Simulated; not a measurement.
# Rb2N: one candidate of a structure search, part 3 of 3

Where does this trial cell of Rb2N go when cell and atoms are let free?

DFT PBE, scalar-relativistic, plane waves, PAW.

## (5) Final relaxation

The end of the coarse run is made exact in the group found at a tolerance of 0.06 Å and reduced to its primitive cell.

input.yaml reads:

```yaml
crystal:
  lattice:
    - [0.0, 3.6199633827, 3.6199633827]
    - [3.6199633827, 0.0, 3.6199633827]
    - [3.6199633827, 3.6199633827, 0.0]
  atoms:
    - { symbol: Rb, position: [0.5, 0.5, 0.5] }
    - { symbol: Rb, position: [0.25, 0.25, 0.25] }
    - { symbol: "N", position: [0.0, 0.0, 0.0], spin: 1.13 }
basis:
  ecutwfc: 420
kpoints:
  mp_grid: { grid: [12, 12, 12] }
hamiltonian:
  xc: pbe
scf:
  occupations: { method: gaussian, width: 0.1 }
output:
  forces: true
  stress: true
  eigenvalues: true
  populations: true
  write_density: true
  write_potential: true
  elf: true
  volumetric_format: npy
magnetization:
  spin_polarized: true
relax:
  adjacent_minimum: "off"
  f_tol: 0.01
  max_steps: 80
  cell: { stress_tol: 0.05 }
```

Run with:

```console
$ dft run input.yaml --threads 1 --pin off --max-ram 2048MiB --backend cpu --events-out ev --progress --plain --runs-dir out
```

The log of the run:

```text
Warning: RAYON_NUM_THREADS=1 ignored (pool sized by the plan → 1); use --threads N
Engine: dft, x86_64-unknown-linux-gnu
Pseudopotentials: kind: paw
Pseudopotential: Rb, paw, valence charge 9, recommended cutoff 420 eV (normal), Rb.paw
Pseudopotential: N, paw, valence charge 5, recommended cutoff 420 eV (normal), N.paw
Functional definition: PBE
  parameter kappa = 0.804
  parameter beta = 0.06672455060314922
  exchange = pbe_x(kappa = kappa, mu = beta*pi^2/3)
  correlation = pbe_c(beta = beta)
Crystal: 3 atoms, lattice volume = 94.873 Å³
Basis set: ecut = 420 eV, 1837 PW (Γ), exchange–correlation on 72×72×72 points (8 copies of the dense FFT grid, shifted against one another)
Bands: 17, of which v1, the nominal top of the filled ones, is band 12 counted from 1 (11 counted from 0)
Symmetry: 24 space group operations
Space group: F-43m (ITA 216), of the structure as read, at distance tolerance 4.6e-5 Å
Magnetic group: BNS 216.74 (UNI 1576), of the structure as read, at distance tolerance 4.6e-5 Å
k-points: 72 of 1728 (time reversal used)
Non-local potential: Rb, projectors of the file, l = 0: 3, l = 1: 2, l = 2: 2
Non-local potential: N, projectors of the file, l = 0: 2, l = 1: 2, l = 2: 1
PAW form: soft (Blöchl's): semilocal exchange-correlation on the pseudo side does not see the compensation charge
PAW one-centre angular grid: Rb, 110 points (default); XC on 64 Gauss nodes
PAW one-centre angular grid: N, 110 points (default); XC on 64 Gauss nodes
Initial density: superposition of atomic densities (chi_scale 0.1, normalization cell, long waves kept (reshape's long-wave potential 0.00 eV rms))
Starting moments: Σ|m| = 1.13 μB on 1 of 3 sites
Initial wavefunctions: pseudopotential atomic-orbital guess
Functional: x = pbe(κ = 0.804, μ = 0.2195149727645171), c = pbe(β = 0.06672455060314922)
SCF iter   1: F=—  HF=-6915.836892 eV  |F-HF|=—  |Δ(HF+E_count)|=         —  Δρ=2.91e-2 (↑2.91e-2 ↓2.27e-2)  dr2=2.96e0  dr2_m=1.06e-2  M=1.001 μB ∫|m|=1.226 μB  β_m=0.30  ethr=3.10e-3  ⟨swp⟩=8.2  Hψ=14957  notcnv=0
preconditioner: auto → Kerker (q_TF=auto, 2.154 Å⁻¹)  [metal: Δε(μ)=0.009 eV  Ē_g=12.852 eV  σ=0.100 eV  W_gap=0.05  n_scr=14 (ndim 8)  ℏωp=16.6 eV  f_vac=0.000  D(μ)=4.27/eV (n_scr^D=26)]
spin=Collinear: Kerker preconditioning applied to the charge; magnetization (m = ρ↑ − ρ↓) channel mixes plain (no charge-response kernel on spin).
SCF iter   2: F=—  HF=-6915.394298 eV  |F-HF|=—  |Δ(HF+E_count)|=   4.43e-1  Δρ=8.48e-3 (↑8.48e-3 ↓7.01e-3)  dr2=2.40e-1  dr2_m=1.03e-3  M=1.000 μB ∫|m|=1.201 μB  β_m=0.30  ethr=3.10e-3  ⟨swp⟩=2.0  Hψ=4692  notcnv=0  defer=93
SCF iter   3: F=—  HF=-6915.384162 eV  |F-HF|=—  |Δ(HF+E_count)|=   1.01e-2  Δρ=4.08e-3 (↑4.08e-3 ↓3.55e-3)  dr2=9.42e-2  dr2_m=3.66e-4  M=1.000 μB ∫|m|=1.190 μB  β_m=0.30  ethr=1.04e-3  ⟨swp⟩=2.0  Hψ=3132  notcnv=0  defer=136
SCF iter   4: F=—  HF=-6915.390315 eV  |F-HF|=—  |Δ(HF+E_count)|=   6.15e-3  Δρ=1.55e-3 (↑1.55e-3 ↓1.45e-3)  dr2=1.29e-2  dr2_m=1.82e-4  M=1.000 μB ∫|m|=1.188 μB  β_m=0.30  ethr=4.10e-4  ⟨swp⟩=2.8  Hψ=4482  notcnv=0  defer=138
SCF iter   5: F=—  HF=-6915.392214 eV  |F-HF|=—  |Δ(HF+E_count)|=   1.90e-3  Δρ=1.25e-3 (↑1.25e-3 ↓1.20e-3)  dr2=7.81e-3  dr2_m=9.99e-5  M=1.000 μB ∫|m|=1.191 μB  β_m=1.00  ethr=5.60e-5  ⟨swp⟩=1.0  Hψ=2308  notcnv=0  defer=138
SCF iter   6: F=—  HF=-6915.395194 eV  |F-HF|=—  |Δ(HF+E_count)|=   2.98e-3  Δρ=5.01e-4 (↑5.01e-4 ↓4.37e-4)  dr2=6.80e-4  dr2_m=1.98e-5  M=1.000 μB ∫|m|=1.200 μB  β_m=1.00  ethr=3.40e-5  ⟨swp⟩=3.0  Hψ=4093  notcnv=0  defer=138
SCF iter   7: F=—  HF=-6915.395648 eV  |F-HF|=—  |Δ(HF+E_count)|=   4.54e-4  Δρ=3.82e-4 (↑3.82e-4 ↓3.72e-4)  dr2=4.52e-4  dr2_m=4.23e-6  M=1.000 μB ∫|m|=1.203 μB  β_m=1.00  ethr=2.95e-6  ⟨swp⟩=1.6  Hψ=2398  notcnv=0  defer=138
SCF iter   8: F=—  HF=-6915.396307 eV  |F-HF|=—  |Δ(HF+E_count)|=   6.59e-4  Δρ=1.02e-4 (↑1.02e-4 ↓8.37e-5)  dr2=2.68e-5  dr2_m=7.06e-7  M=1.000 μB ∫|m|=1.204 μB  β_m=0.30  ethr=1.96e-6  ⟨swp⟩=2.0  Hψ=3711  notcnv=0  defer=138
Mixer restart at iter 8: flushing history
spin-set hold released at iteration 8 (site moments contracting): the magnetisation degrees of freedom join the quasi-Newton model from the next iteration; the mixer history was flushed
SCF iter   9: F=—  HF=-6915.396363 eV  |F-HF|=—  |Δ(HF+E_count)|=   5.57e-5  Δρ=7.55e-5 (↑7.55e-5 ↓6.74e-5)  dr2=1.82e-5  dr2_m=4.82e-7  M=1.000 μB ∫|m|=1.204 μB  β_m=0.65  ethr=1.17e-7  ⟨swp⟩=1.0  Hψ=2458  notcnv=0  defer=140
SCF iter  10: F=—  HF=-6915.396424 eV  |F-HF|=—  |Δ(HF+E_count)|=   6.09e-5  Δρ=4.38e-5 (↑4.38e-5 ↓2.61e-5)  dr2=5.46e-6  dr2_m=1.17e-7  M=1.000 μB ∫|m|=1.205 μB  β_m=0.66  ethr=7.91e-8  ⟨swp⟩=2.0  Hψ=3698  notcnv=0  defer=140
SCF iter  11: F=—  HF=-6915.396432 eV  |F-HF|=—  |Δ(HF+E_count)|=   8.06e-6  Δρ=1.78e-5 (↑1.40e-5 ↓1.78e-5)  dr2=2.22e-6  dr2_m=3.22e-8  M=1.000 μB ∫|m|=1.205 μB  β_m=0.83  ethr=2.37e-8  ⟨swp⟩=2.0  Hψ=2762  notcnv=0  defer=140
SCF iter  12: F=—  HF=-6915.396432 eV  |F-HF|=—  |Δ(HF+E_count)|=   5.15e-7  Δρ=7.63e-6 (↑7.63e-6 ↓6.98e-6)  dr2=5.15e-7  dr2_m=5.76e-9  M=1.000 μB ∫|m|=1.205 μB  β_m=0.92  ethr=9.65e-9  ⟨swp⟩=2.0  Hψ=2595  notcnv=0  defer=140
SCF iter  13: F=-6915.396433 eV  HF=-6915.396433 eV  |F-HF|=1.47e-8  |Δ(HF+E_count)|=   1.69e-7  Δρ=2.25e-6 (↑2.10e-6 ↓2.25e-6)  dr2=4.72e-8  dr2_m=3.27e-11  M=1.000 μB ∫|m|=1.205 μB  ethr=4.35e-10  ⟨swp⟩=12.6  Hψ=18242  notcnv=0
the search or the solves at the SCF's close seem to have found levels that the self-consistency loop had missed (the run counts 1). By its estimate they hold under 1e-12 electrons; where the run keeps them, the occupations were computed again with them
SCF 1 converged in 13 iterations: F = -6915.396433 eV  dr2 = 4.72e-8
relax step   1: F+E_penalty+E_count = -6915.39643256 eV  Δ(F+E_penalty+E_count) = +0.000e0 eV  max|allowed force component| = 9.869e-17 eV/Å  Δτ_max = 0.0000 Å  P = -0.054 GPa  Ω = 94.873 Å³  (13 SCF iters, dr2 threshold 1.00e-7 eV, accepted)
Crystal: 3 atoms, lattice volume = 94.671 Å³
Initial density: handed on by an earlier stage of this run
Starting moments: Σ|m| = 1.13 μB on 1 of 3 sites; this step starts from the density that it was given
Initial wavefunctions: those handed on with the density
iter 1 solved again at ethr=1.50e-8 eV; its pass at ethr=3.10e-3 eV (dr2=3.45e-6 eV) is discarded
SCF iter   1: F=—  HF=-6915.396595 eV  |F-HF|=—  |Δ(HF+E_count)|=         —  Δρ=3.27e-5 (↑3.27e-5 ↓1.68e-5)  dr2=2.93e-6  dr2_m=1.13e-7  M=1.000 μB ∫|m|=1.205 μB  β_m=0.30  ethr=1.50e-8  ⟨swp⟩=3.3  Hψ=17195  notcnv=0
preconditioner: auto → Kerker (q_TF=auto, 2.155 Å⁻¹)  [metal: Δε(μ)=0.009 eV  Ē_g=12.868 eV  σ=0.100 eV  W_gap=0.05  n_scr=14 (ndim 8)  ℏωp=16.6 eV  f_vac=0.028  D(μ)=5.90/eV (n_scr^D=58)]
spin=Collinear: Kerker preconditioning applied to the charge; magnetization (m = ρ↑ − ρ↓) channel mixes plain (no charge-response kernel on spin).
SCF iter   2: F=—  HF=-6915.396595 eV  |F-HF|=—  |Δ(HF+E_count)|=   7.52e-8  Δρ=1.83e-5 (↑1.83e-5 ↓1.37e-5)  dr2=1.03e-6  dr2_m=6.48e-8  M=1.000 μB ∫|m|=1.205 μB  β_m=0.45  ethr=1.28e-8  ⟨swp⟩=1.5  Hψ=2548  notcnv=0
SCF iter   3: F=—  HF=-6915.396595 eV  |F-HF|=—  |Δ(HF+E_count)|=   2.17e-7  Δρ=9.90e-6 (↑9.90e-6 ↓9.00e-6)  dr2=5.11e-7  dr2_m=2.45e-8  M=1.000 μB ∫|m|=1.204 μB  β_m=0.72  ethr=4.49e-9  ⟨swp⟩=1.2  Hψ=2474  notcnv=0
SCF iter   4: F=—  HF=-6915.396596 eV  |F-HF|=—  |Δ(HF+E_count)|=   2.16e-7  Δρ=3.48e-6 (↑3.11e-6 ↓3.48e-6)  dr2=1.04e-7  dr2_m=4.27e-10  M=1.000 μB ∫|m|=1.204 μB  β_m=0.86  ethr=2.22e-9  ⟨swp⟩=2.0  Hψ=2843  notcnv=0
SCF iter   5: F=-6915.396596 eV  HF=-6915.396596 eV  |F-HF|=2.95e-9  |Δ(HF+E_count)|=   3.55e-8  Δρ=8.86e-7 (↑8.80e-7 ↓8.86e-7)  dr2=2.97e-9  dr2_m=2.54e-10  M=1.000 μB ∫|m|=1.204 μB  ethr=3.16e-11  ⟨swp⟩=6.2  Hψ=15358  notcnv=0
SCF 2 converged in 5 iterations: F = -6915.396596 eV  dr2 = 2.97e-9
relax step   2: F+E_penalty+E_count = -6915.39659557 eV  Δ(F+E_penalty+E_count) = -1.630e-4 eV  max|allowed force component| = 1.226e-16 eV/Å  Δτ_max = 0.0000 Å  P = -0.019 GPa  Ω = 94.671 Å³  energy of the carried Pulay correction = +1.167e-4 eV  (5 SCF iters, dr2 threshold 7.27e-9 eV, accepted)
Initial wavefunctions: pseudopotential atomic-orbital guess (no wavefunctions were taken with the density)
iter 1 solved again at ethr=4.14e-8 eV; its pass at ethr=3.10e-3 eV (dr2=9.52e-6 eV) is discarded
SCF iter   1: F=—  HF=-6915.396460 eV  |F-HF|=—  |Δ(HF+E_count)|=         —  Δρ=3.72e-6 (↑3.72e-6 ↓2.28e-6)  dr2=8.96e-9  dr2_m=8.74e-10  M=1.000 μB ∫|m|=1.204 μB  β_m=0.30  ethr=4.14e-8  ⟨swp⟩=4.2  Hψ=24813  notcnv=0
preconditioner: auto → Kerker (q_TF=auto, 2.155 Å⁻¹)  [metal: Δε(μ)=0.009 eV  Ē_g=12.868 eV  σ=0.100 eV  W_gap=0.05  n_scr=14 (ndim 8)  ℏωp=16.6 eV  f_vac=0.028  D(μ)=5.91/eV (n_scr^D=58)]
spin=Collinear: Kerker preconditioning applied to the charge; magnetization (m = ρ↑ − ρ↓) channel mixes plain (no charge-response kernel on spin).
SCF iter   2: F=—  HF=-6915.396460 eV  |F-HF|=—  |Δ(HF+E_count)|=   6.68e-7  Δρ=2.56e-6 (↑2.56e-6 ↓1.40e-6)  dr2=3.58e-9  dr2_m=4.80e-10  M=1.000 μB ∫|m|=1.204 μB  β_m=0.49  ethr=3.90e-11  ⟨swp⟩=2.1  Hψ=4048  notcnv=0
SCF iter   3: F=—  HF=-6915.396460 eV  |F-HF|=—  |Δ(HF+E_count)|=   1.48e-8  Δρ=9.23e-7 (↑9.23e-7 ↓6.27e-7)  dr2=1.01e-9  dr2_m=8.60e-11  M=1.000 μB ∫|m|=1.204 μB  β_m=0.64  ethr=1.56e-11  ⟨swp⟩=2.1  Hψ=3215  notcnv=0
SCF iter   4: F=—  HF=-6915.396460 eV  |F-HF|=—  |Δ(HF+E_count)|=   2.75e-9  Δρ=2.15e-7 (↑2.15e-7 ↓1.90e-7)  dr2=2.06e-10  dr2_m=1.13e-11  M=1.000 μB ∫|m|=1.204 μB  β_m=0.82  ethr=4.40e-12  ⟨swp⟩=2.2  Hψ=3438  notcnv=0
SCF iter   5: F=-6915.396460 eV  HF=-6915.396460 eV  |F-HF|=3.64e-12  |Δ(HF+E_count)|=  2.36e-10  Δρ=5.06e-8 (↑4.34e-8 ↓5.06e-8)  dr2=1.67e-11  dr2_m=2.20e-13  M=1.000 μB ∫|m|=1.204 μB  ethr=1.00e-12  ⟨swp⟩=5.2  Hψ=12726  notcnv=0
SCF 3 converged in 5 iterations: F = -6915.396460 eV  dr2 = 1.67e-11
relax step   3: F+E_penalty+E_count = -6915.39645966 eV  Δ(F+E_penalty+E_count) = +1.359e-4 eV  max|allowed force component| = 1.303e-16 eV/Å  Δτ_max = 0.0000 Å  P = -0.021 GPa  Ω = 94.671 Å³  stress off target by 2.12e-2 GPa  SCF on the basis re-selected at this cell (its energy is not comparable with the rows above)  (5 SCF iters)
basis re-selected at this cell: Δ(F+E_penalty+E_count) = +1.359e-4 eV, ΔP = -0.002 GPa vs the last step (what re-selecting the basis moved, of the pressure what is left beyond the Pulay correction that the steps carried, after the strain that the cell walked since its last selection, with what the two solves' SCF thresholds leave and, on support functions, any second-order correction that the steps lacked; it is no measure of the basis error at this ecutwfc). This SCF's stress stands 2.12e-2 GPa from its target on what of the cell is left free (relax.cell.stress_tol is 5.00e-2 GPa) and its largest allowed force component is 1.30e-16 eV/Å (relax.f_tol is 1.00e-2 eV/Å): within both
SCF converged after 5 iterations
Magnetization: 1.0000 μB (12.0000 up, 11.0000 down)
Absolute magnetization: 1.2036 μB (∫|ρ↑−ρ↓|, with the PAW one-centre terms)
Spin contamination: 0.0428 ħ² per cell (⟨S²⟩ above its minimum at these occupations)
Per-site moments (μB) at R_I (Å): [(-0.0132110621828784, 1.2922596219938618), (0.0019531274684901484, 1.2922596219938618), (1.0318798685962576, 1.2922596219938618)]
Free energy (F): -6915.396460 eV
Harris-Foulkes:  -6915.396460 eV  (|F-HF|=3.64e-12)
Internal energy: -6915.366924 eV  (E = F + TS)
E sigma→0 (E₀):  -6915.381692 eV
Entropy (-TS):   -0.029536 eV (-9.845 meV/atom)
Fermi energy:    5.096474 eV
--- Per-component energies (eV) ---
  E_band       = -171.317315
  E_kinetic    = 509.021485
  E_local      = -1333.462944  (includes V_loc(G=0)·N_el)
  E_nonlocal   = 392.851608
  E_hartree    = 350.031904
  E_xc         = -319.953631
  E_vxc        = -348.377048  (∫ρ·V_xc dr)
  E_paw        = -5361.915021  (= ΣΔE_a)
  E_vpaw       = -91.414215  (= ΣTr[D̂ρ^β])
  E_aug_tail   = 0.000081  (compensation charges beyond the density's cutoff)
  E_ewald      = -1151.940405
  E_smearing   = -0.029536  (= −TS)
  E_closure    = 0.000000  (closes the sum)
  Σ components = -6915.396460   (vs F -6915.396460, Δ=0.00e0)
--- Forces (eV/Å), atoms counted from 1 ---
  atom   1  Rb     0.00000000     0.00000000     0.00000000
  atom   2  Rb     0.00000000     0.00000000     0.00000000
  atom   3  N     -0.00000000    -0.00000000    -0.00000000
  max |Σ_I F_I| component: 2.06e-16 eV/Å
--- Stress (GPa, compression-positive) ---
       -0.021249      -0.000000      -0.000000
       -0.000000      -0.021249      -0.000000
       -0.000000      -0.000000      -0.021249
  P = ⅓ Tr σ = -0.0212 GPa (-0.212 kbar)
--- Band table (eV; the first three rows and the last of 144) ---
  k-point 0 ↑: bands = ["-23.6136", "-22.7512", "-7.9008", "-7.9008", "-7.9008", "-6.8842", "-6.7264", "-6.7264", "-6.7264", "4.0720", "4.0720", "4.0720", "5.8366", "8.5327", "8.5327", "9.9820", "9.9820"]
  k-point 1 ↑: bands = ["-23.6080", "-22.7575", "-7.9114", "-7.9114", "-7.9071", "-6.9787", "-6.7141", "-6.7141", "-6.6202", "4.0055", "4.0611", "4.0611", "6.0078", "8.5724", "8.5724", "9.8523", "10.0310"]
  k-point 2 ↑: bands = ["-23.5924", "-22.7751", "-7.9393", "-7.9393", "-7.9364", "-7.0673", "-6.6816", "-6.6816", "-6.4883", "3.8742", "4.0335", "4.0335", "6.4327", "8.6796", "8.6796", "9.5837", "10.1612"]
  k-point 71 ↓: bands = ["-23.4919", "-22.8953", "-8.2692", "-8.2261", "-7.6066", "-7.0606", "-6.5162", "-6.3958", "-5.2104", "4.7278", "5.0279", "5.1481", "8.0015", "8.8579", "9.0446", "9.3922", "10.9025"]
--- Relaxed structure (2 steps of the walk, 2 accepted, 1 SCFs on fresh bases) ---
  F+E_penalty+E_count = -6915.39645966 eV   max|allowed force component| = 1.303e-16 eV/Å   (the final SCF, on the basis selected at the relaxed cell)
  cell:  # Å, volume = 94.6707 Å³
    - [4.4584505287836414e-35, 3.6173888030111043, 3.6173888030111043]
    - [3.6173888030111043, 2.7387624676813798e-34, 3.6173888030111043]
    - [3.6173888030111043, 3.6173888030111043, 4.076297626316472e-34]
  atoms:
    - { symbol: Rb, position: [0.49999999999999994, 0.49999999999999994, 0.49999999999999994] }
    - { symbol: Rb, position: [0.24999999999999997, 0.24999999999999997, 0.24999999999999997] }
    - { symbol: N, position: [-1.0877062442147895e-33, 7.152850845108125e-34, 1.3418984643302022e-33] }
--- Löwdin populations: 3 sites ---
  site symbol       q [e]    m [muB]
     0     Rb      8.2949    -0.0685
     1     Rb      8.2418    -0.0370
     2      N      6.1321     1.1537
  spilling = 0.014402 (of n_electrons = 23.000000)
```

Wall time 81 s (1 thread of Intel Xeon Platinum 8375C at 2.90GHz (Ice Lake), shared host); peak memory 0.59 GiB.

Relaxation path:

| step | energy from step 1 (eV/cell) | largest force component (eV/Å) | pressure (GPa) | volume (Å³) |
| --- | --- | --- | --- | --- |
| 1 | 0.0000 | 0.0000 | -0.05 | 94.87 |
| 2 | -0.0002 | 0.0000 | -0.02 | 94.67 |
| 3 | 0.0000 | 0.0000 | -0.02 | 94.67 |

Step 1 is the start. Step 3 repeats the geometry before it on a plane-wave basis chosen anew for that cell, so its energy need not be comparable with the rows above.

Lengths and angles in the start's conventional setting:

|  | before | after | change |
| --- | --- | --- | --- |
| a (Å) | 7.240 | 7.235 | -0.1 % |
| b (Å) | 7.240 | 7.235 | -0.1 % |
| c (Å) | 7.240 | 7.235 | -0.1 % |
| volume (Å³/atom) | 31.62 | 31.56 | -0.2 % |
| shortest distance (Å) | 3.135 | 3.133 | -0.1 % |
| space group (0.01 Å) | F-43m | F-43m | same |

The run keeps the 24 symmetry operations of the start, so it could not have lowered the symmetry.

By site:

| atom | moment in the atom's sphere (μB) | Löwdin electrons |
| --- | --- | --- |
| Rb1 | -0.01 | 8.29 |
| Rb2 | 0.00 | 8.24 |
| N3 | 1.03 | 6.13 |

The Löwdin counts miss 0.33 of the 23 electrons, which the atomic orbitals do not span, so they are no charges.

Axes a, b and c in the maps are those of this run's conventional cell (a, b, c = 7.235, 7.235, 7.235 Å).

Density in a lattice plane of the grid's cell (edges 7.23 and 7.23 Å, at 0.000 of the third edge), which holds Rb and N.

Ten even steps from '0' (0.02 e/Å³) to '9' (3.47 e/Å³):
```
862000000145554100000026
221000000023432000000012
000000000001110000000000
000000000000000000000000
000000000000000000000000
000000000000000000000000
110000000000000000000001
432000000012221000000023
554100000026862000000145
245200000148984100000254
554100000026862000000145
432000000012221000000023
110000000000000000000001
000000000000000000000000
000000000000000000000000
000000000000000000000000
000000000001110000000000
221000000023432000000012
862000000145554100000026
984100000254245200000148
```
Columns run along the first of these edges and rows up along the second, over one cell in 24 and 20 even steps from the bottom left corner. Atoms in the plane (fractional): Rb at (0.00, 0.50), Rb at (0.50, 0.00), N at (0.00, 0.00), N at (0.50, 0.50).

ELF in the same plane.

Values, 12 rows by 12 columns:
```
0.83 0.81 0.48 0.04 0.33 0.87 0.82 0.87 0.32 0.04 0.48 0.81
0.62 0.48 0.13 0.03 0.02 0.33 0.59 0.32 0.02 0.03 0.13 0.48
0.05 0.04 0.03 0.03 0.03 0.04 0.05 0.04 0.03 0.03 0.03 0.04
0.59 0.33 0.02 0.03 0.13 0.48 0.62 0.48 0.13 0.03 0.02 0.32
0.82 0.87 0.33 0.04 0.48 0.81 0.83 0.81 0.48 0.04 0.32 0.87
0.00 0.82 0.59 0.05 0.62 0.83 0.04 0.83 0.62 0.05 0.59 0.82
0.82 0.87 0.32 0.04 0.48 0.81 0.83 0.81 0.48 0.04 0.33 0.87
0.59 0.32 0.02 0.03 0.13 0.48 0.62 0.48 0.13 0.03 0.02 0.33
0.05 0.04 0.03 0.03 0.03 0.04 0.05 0.04 0.03 0.03 0.03 0.04
0.62 0.48 0.13 0.03 0.02 0.32 0.59 0.33 0.02 0.03 0.13 0.48
0.83 0.81 0.48 0.04 0.32 0.87 0.82 0.87 0.33 0.04 0.48 0.81
0.04 0.83 0.62 0.05 0.59 0.82 0.00 0.82 0.59 0.05 0.62 0.83
```
Columns run along the first of these edges and rows up along the second, over one cell in 12 and 12 even steps from the bottom left corner. Atoms in the plane (fractional): Rb at (0.00, 0.50), Rb at (0.50, 0.00), N at (0.00, 0.00), N at (0.50, 0.50).

Both are smooth fields of the valence electrons: close to the nuclei they are not physical.

Spin density (up less down) in a lattice plane of the grid's cell (edges 7.23 and 7.23 Å, at 0.000 of the third edge), which holds Rb and N.

Ten even steps from '0' (0.00 e/Å³) to '9' (0.65 e/Å³):
```
972100000000000000000127
221000000000000000000012
000000000000000000000000
000000000000000000000000
000000000000000000000000
000000000000000000000000
000000000000000000000000
000000000012221000000000
000000000127972100000000
000000000149994100000000
000000000127972100000000
000000000012221000000000
000000000000000000000000
000000000000000000000000
000000000000000000000000
000000000000000000000000
000000000000000000000000
221000000000000000000012
972100000000000000000127
994100000000000000000149
```
Columns run along the first of these edges and rows up along the second, over one cell in 24 and 20 even steps from the bottom left corner. Atoms in the plane (fractional): Rb at (0.00, 0.50), Rb at (0.50, 0.00), N at (0.00, 0.00), N at (0.50, 0.50).

Outside the cores ELF peaks at 0.84 in the shell around N, 0.7 Å from N.

## (6) What came out

The summary covers parts 1 to 3. Changes of volume or cell count from the first structure of part 1.

| quantity | value |
| --- | --- |
| symmetry at the end (tolerance 0.05 Å) | space group F-43m (No. 216) |
| conventional cell | a = 7.235 Å, b = 7.235 Å, c = 7.235 Å, α = 90.00°, β = 90.00°, γ = 90.00° |
| volume | 31.56 Å³/atom |
| energy over the elements (uncorrected; H, N, O, F and Cl as molecules) | +1.11 eV/atom |
| gap on the mesh | none (metal) |
| total moment | 1.00 μB/cell |

What this shows: The space group F-43m (No. 216) is kept, and the volume per atom shrinks by 15.5 % from the first guess. With a positive formation energy it can't be a ground state. No finished test with a distortion of lower symmetry is shown, so the end may be a saddle point. Other magnetic orders were not searched.
